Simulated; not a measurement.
# LaRu2: the cost of one run

Computed with an electronic-structure code (reference: DFT r2SCAN, plane waves, PAW, scalar-relativistic, no spin polarisation, unless a step's input says otherwise).

1 further run of the same task is left out (it didn't finish).

## (1) The system as given

It takes space group Fd-3m (No. 227, cubic). The conventional cell has a = 7.600 Å, b = 7.600 Å, c = 7.600 Å, α = 90.00°, β = 90.00°, γ = 90.00°. Around La (site symmetry -43m) lie 12 Ru at 3.15 Å and 4 La at 3.29 Å. Around Ru (site symmetry -3m) lie 6 Ru at 2.69 Å.

Coordinates:

```
La Ru
1.0
     0.00000    3.79976    3.79976
     3.79976    0.00000    3.79976
     3.79976    3.79976    0.00000
La Ru
2 4
Direct
  0.00000 0.00000 0.00000
  0.25000 0.25000 0.25000
  0.62500 0.62500 0.62500
  0.12500 0.62500 0.62500
  0.62500 0.62500 0.12500
  0.62500 0.12500 0.62500
```

## (2) The reference run

input.yaml

```yaml
crystal:
  lattice:
    - [0.0, 3.799765, 3.799765]
    - [3.799765, 0.0, 3.799765]
    - [3.799765, 3.799765, 0.0]
  atoms:
    - { symbol: La, position: [0.0, 0.0, 0.0] }
    - { symbol: La, position: [0.25, 0.25, 0.25] }
    - { symbol: Ru, position: [0.625, 0.625, 0.625] }
    - { symbol: Ru, position: [0.125, 0.625, 0.625] }
    - { symbol: Ru, position: [0.625, 0.625, 0.125] }
    - { symbol: Ru, position: [0.625, 0.125, 0.625] }
  symmetry: { tolerance: 0.0003 }
kpoints:
  mp_grid: { grid: [4, 4, 4], shift: [0, 0, 0] }
magnetization:
  spin_polarized: false
scf:
  occupations: { method: fermi_dirac }
hamiltonian:
  pseudopotentials: { kind: paw }
  xc: r2scan
basis:
  ecutwfc: 500
output:
  forces: true
  stress: true
  eigenvalues: true
```

Command:

```sh
$ dft run input.yaml --threads 1 --pin off --max-ram 2560MiB --backend cpu --events-out ev --progress --plain --runs-dir out
```

Q: Estimate wall time and peak memory on 1 thread of AMD EPYC 9R45 (Zen 5), shared host.

About 3 s, with a peak of 0.74 GiB.
